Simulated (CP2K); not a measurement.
**Ge2H4 (SMILES [GeH][GeH3]) at PM6**

Aim: the energy change on altering one bond length of Ge2H4 at PM6, from 2 runs. 

The results are computed with CP2K 2026.2.

4 further runs of the same task are left out: 4 set aside as unsound or not needed.

**1. The molecule**

The species is Ge2H4 (6 atoms), meant as a triplet with charge 0. SMILES: `[GeH][GeH3]`. The shape comes from GFN2-xTB, which is rough for such elements, and wasn't checked as a minimum.

Bond lengths: Ge1–Ge2 2.414 Å, Ge1–H3 1.594 Å, Ge2–H4 1.528 Å, Ge2–H5 1.513 Å, Ge2–H6 1.528 Å. Angles: Ge1–Ge2–H4 116.6°, Ge1–Ge2–H5 109.2°, Ge1–Ge2–H6 116.5°, Ge2–Ge1–H3 107.0°, H4–Ge2–H5 105.0°, H4–Ge2–H6 103.3°, H5–Ge2–H6 105.0°.

**2. The energy at PM6**

molecule.xyz reads:

```xyz
6

Ge     1.375840    -1.198970     0.347770
Ge    -0.199580     0.534190    -0.238280
H      0.555020    -2.337410     1.104190
H     -1.334120     0.137650    -1.182620
H      0.531210     1.650890    -0.951390
H     -0.928380     1.213660     0.920330
```

calc.inp reads:

```
&FORCE_EVAL
    METHOD Quickstep
    &DFT
        MULTIPLICITY 3
        UNRESTRICTED_KOHN_SHAM T
        &QS
            METHOD PM6
            EPS_DEFAULT 1.0E-10
            &SE
                &COULOMB
                    CUTOFF [angstrom] 50
                    RC_RANGE [angstrom] 0
                &END COULOMB
                &EXCHANGE
                    CUTOFF [angstrom] 50
                    RC_RANGE [angstrom] 0
                &END EXCHANGE
            &END SE
        &END QS
        &POISSON
            PERIODIC NONE
            POISSON_SOLVER ANALYTIC
        &END POISSON
        &SCF
            SCF_GUESS ATOMIC
            EPS_SCF 1.0E-07
            MAX_SCF 100
            ADDED_MOS 4
            &DIAGONALIZATION
                ALGORITHM STANDARD
            &END DIAGONALIZATION
            &MIXING
                METHOD DIRECT_P_MIXING
                ALPHA 0.4
            &END MIXING
        &END SCF
        # extra output
        &PRINT
            &MOMENTS
                PERIODIC F
                REFERENCE COM
                MAX_MOMENT 1
            &END MOMENTS
            &MO ON
                ENERGIES T
                OCCUPATION_NUMBERS T
                NDIGITS 6
                &EACH
                    QS_SCF 0
                &END EACH
                ADD_LAST NUMERIC
            &END MO
            &HIRSHFELD OFF
            &END HIRSHFELD
        &END PRINT
    &END DFT
    &SUBSYS
        &CELL
            ABC 14.7 16 14.3
            PERIODIC NONE
        &END CELL
        &TOPOLOGY
            COORD_FILE_NAME molecule.xyz
            COORD_FILE_FORMAT XYZ
            &CENTER_COORDINATES
            &END CENTER_COORDINATES
        &END TOPOLOGY
    &END SUBSYS
&END FORCE_EVAL

&GLOBAL
    PROJECT_NAME calc
    RUN_TYPE ENERGY
    PRINT_LEVEL MEDIUM
&END GLOBAL
```

Launch:

```bash
OMP_NUM_THREADS=1 cp2k.psmp calc.inp > calc.out
```

The log of the run:

```text
CP2K| version string:                                       CP2K version 2026.2
[...]
 GLOBAL| Method name                                                        CP2K
[...]
 GLOBAL| Run type                                                         ENERGY
[...]
                             - Atoms:                                          6
[...]
                             - Spherical basis functions:                     12
[...]
 Number of electrons:                                                          7
[...]
     1 P_Mix/Diag. 0.40E+00    0.0     0.44498447        -5.3859666026 -5.39E+00
[...]
    23 DIIS/Diag.  0.61E-07    0.0     0.00000008        -7.7677670903 -1.28E-13
  *** SCF run converged in    23 steps ***
  Core-core repulsion energy [eV]:                            289.83402912984076
  Core Hamiltonian energy [eV]:                              -310.50652781751688
  Two-electron integral energy [eV]:                         -381.39838662981657
  Electronic energy [eV]:                                    -501.20572113242508
  Total energy [eV]:                                         -211.37169200258435
  Atomic reference energy [eV]:                               215.13262956414593
  Heat of formation [kcal/mol]:                                86.72928740272113
[...]
 SE_DIPOLE| Moment [Debye]          1.42016342      -0.26035491      -0.15011409
 SE_DIPOLE| Derivative [a.u.]       0.00000000       0.00000000       0.00000000
 ENERGY| Total FORCE_EVAL ( QS ) energy [hartree]             -7.767767090303884
[...]
```

It took 1.3 s on 1 thread of AMD EPYC 7R43 (Zen 3), shared host; peak memory 0.18 GiB.

**3. The distorted shape, same level**

molecule.xyz reads:

```xyz
6

Ge     1.521616    -1.334879     0.116022
Ge    -0.053804     0.398281    -0.470028
H      0.700796    -2.473319     0.872442
H     -1.188344     0.001741    -1.414368
H      0.676986     1.514981    -1.183138
H     -0.928380     1.213660     0.920330
```

run.inp reads:

```
&force_eval
   method Quickstep
   &dft
      multiplicity 3
      spin_polarized T
      &qs
         method PM6
         eps_default 1.0E-10
         &se
            &coulomb
               cutoff [angstrom] 50
               rc_range [angstrom] 0
            &end coulomb
            &exchange
               cutoff [angstrom] 50
               rc_range [angstrom] 0
            &end exchange
         &end se
      &end qs
      # no periodic images
      &poisson
         periodic NONE
         poisson_solver ANALYTIC
      &end poisson
      # SCF settings
      &scf
         scf_guess ATOMIC
         eps_scf 1.0E-07
         max_scf 100
         added_mos 4
         &diagonalization
            algorithm STANDARD
         &end diagonalization
         &mixing
            method DIRECT_P_MIXING
            alpha 0.4
         &end mixing
      &end scf
      &print
         &moments
            periodic F
            reference COM
            max_moment 1
         &end moments
         &mo ON
            energies T
            occupation_numbers T
            ndigits 6
            &each
               qs_scf 0
            &end each
            add_last NUMERIC
         &end mo
         &hirshfeld OFF
         &end hirshfeld
      &end print
   &end dft
   # atoms, cell and kinds
   &subsys
      &cell
         abc 14.7 16 14.3
         periodic NONE
      &end cell
      &topology
         coord_file_name molecule.xyz
         coord_file_format XYZ
         &center_coordinates
         &end center_coordinates
      &end topology
   &end subsys
&end force_eval
&global
   project_name run
   run_type ENERGY
   print_level MEDIUM
&end global
```

Launch:

```bash
OMP_NUM_THREADS=1 cp2k.psmp -i run.inp > run.out 2>&1
```

The log of the run:

```text
CP2K| version string:                                       CP2K version 2026.2
[...]
 GLOBAL| Method name                                                        CP2K
[...]
 GLOBAL| Run type                                                         ENERGY
[...]
                             - Atoms:                                          6
[...]
                             - Spherical basis functions:                     12
[...]
 Number of electrons:                                                          7
[...]
     1 P_Mix/Diag. 0.40E+00    0.0     0.43222215        -5.4516687219 -5.45E+00
[...]
    24 DIIS/Diag.  0.80E-07    0.0     0.00000009        -7.7456298074 -1.53E-13
  *** SCF run converged in    24 steps ***
  Core-core repulsion energy [eV]:                            283.41603200675684
  Core Hamiltonian energy [eV]:                              -309.28206919384678
  Two-electron integral energy [eV]:                         -369.80653742478972
  Electronic energy [eV]:                                    -494.18533790624161
  Total energy [eV]:                                         -210.76930589948478
  Atomic reference energy [eV]:                               215.13262956414593
  Heat of formation [kcal/mol]:                               100.62064204713002
[...]
 SE_DIPOLE| Moment [Debye]          1.57596689      -0.41814774      -0.41110340
 SE_DIPOLE| Derivative [a.u.]       0.00000000       0.00000000       0.00000000
 ENERGY| Total FORCE_EVAL ( QS ) energy [hartree]             -7.745629807383065
[...]
```

Wall time 1.3 s (1 thread of AMD EPYC 7R43 (Zen 3), shared host); peak memory 0.18 GiB.

**4. Summary of results**

Level: PM6.

| quantity | value |
| --- | --- |
| first shape: total energy | -7.76777 Eh |
| first shape: dipole moment | 1.45 D |
| first shape: HOMO energy (highest over α and β) | -7.73 eV |
| first shape: LUMO energy (lowest over α and β) | -2.44 eV |
| first shape: heat of formation | 86.7 kcal/mol |
| distorted shape: total energy | -7.74563 Eh |
| distorted shape: dipole moment | 1.68 D |
| distorted shape: HOMO energy (highest over α and β) | -7.67 eV |
| distorted shape: LUMO energy (lowest over α and β) | -2.42 eV |
| distorted shape: heat of formation | 100.6 kcal/mol |
| energy change with the Ge2–H6 bond stretched from 1.528 to 1.834 Å | 0.602 eV |

In words: With the Ge2–H6 bond stretched from 1.528 to 1.834 Å the energy rises by 0.60 eV (58.1 kJ/mol). The first shape isn't relaxed at this level, so the change isn't measured from a minimum.
